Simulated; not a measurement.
# Tl3BiO4: from a guess to a relaxed structure, part 2 of 4

Aim: relax a trial structure of Tl3BiO4 and see where it ends.

DFT PBE, scalar-relativistic, plane waves, PAW. The steps go on from the part before.

## 5. Why it ended so

Nothing was computed: the input was turned down at the start. Its message: «2 input errors — fix all and re-run 1. inconsistent input (magnetization.spin_orbit, magnetization.noncollinear): true requires noncollinear: true — spin–orbit coupling acts on 2-spinor wavefunctions; set both flags»

The suspect setting: magnetization.spin_orbit is true. Spin-orbit coupling was asked of a set-up that can't carry it.

Fix: delete magnetization.spin_orbit (the default then holds).

## 6. The kicked end on a coarse mesh

The end of the kicked run is made exact in the group found at a tolerance of 0.05 Å and reduced to its primitive cell.

The input, input.yaml:

```yaml
crystal:
  lattice:
    - [3.6673629071, -3.6127074525, 0.0]
    - [3.6673629071, 3.6127074525, 0.0]
    - [-0.2259164056, 0.0, 5.7694079549]
  atoms:
    - { symbol: Tl, position: [0.4847884055, 0.9880494058, 0.5061904835] }
    - { symbol: Tl, position: [0.9880494058, 0.4847884055, 0.5061904835] }
    - { symbol: Tl, position: [0.4865075967, 0.4865075967, 0.0212364039] }
    - { symbol: Bi, position: [0.9746203122, 0.9746203122, 0.9914957425] }
    - { symbol: O, position: [0.4889796711, 0.4889796711, 0.4524458082] }
    - { symbol: O, position: [0.9964143375, 0.559173215, 0.9417504805] }
    - { symbol: O, position: [0.559173215, 0.9964143375, 0.9417504805] }
    - { symbol: O, position: [0.0231844921, 0.0231844921, 0.6384078218] }
basis:
  ecutwfc: 420
kpoints:
  mp_grid: { grid: [4, 4, 4] }
hamiltonian:
  xc: pbe
scf:
  occupations: { method: gaussian, width: 0.1 }
  lower_state_search: "off"
output:
  forces: true
  stress: true
  eigenvalues: true
```

The run is started by

```sh
dft run input.yaml --threads 1 --pin off --max-ram 2048MiB --backend cpu --events-out ev --progress --plain --runs-dir out
```

The log of the run, cut to the lines that bear on the results:

```text
Warning: RAYON_NUM_THREADS=1 ignored (pool sized by the plan → 1); use --threads N
[...]
Pseudopotentials: kind: paw
Pseudopotential: Tl, paw, valence charge 13, recommended cutoff 420 eV (normal), Tl.paw
Pseudopotential: Bi, paw, valence charge 15, recommended cutoff 420 eV (normal), Bi.paw
Pseudopotential: O, paw, valence charge 6, recommended cutoff 420 eV (normal), O.paw
Functional definition: PBE
[...]
Crystal: 8 atoms, lattice volume = 152.879 Å³
[...]
  atom   5  O     -0.01104361     0.00000000    -0.05502583
  atom   6  O     -0.06456235    -0.06714209     0.11023322
  atom   7  O     -0.06456235     0.06714209     0.11023322
  atom   8  O     -0.01200225     0.00000000    -0.15619971
[...]
--- Stress (GPa, compression-positive) ---
       -0.553007       0.000000       0.081896
        0.000000      -0.502489       0.000000
        0.081896       0.000000       0.658919
  P = ⅓ Tr σ = -0.1322 GPa (-1.322 kbar)
--- Band table (eV; the first three rows and the last of 24) ---
[...]
```

It took 13 s on 1 thread of Intel Xeon Platinum 8259CL at 2.50GHz (Skylake/Cascade Lake), shared host; peak memory 0.5 GiB.

The probe gives pressure -0.1 GPa, largest force 0.17 eV/Å, gap on this mesh none (metal). A guess like this is first relaxed loosely on the coarse mesh.

(Continued in part 3 of 4.)
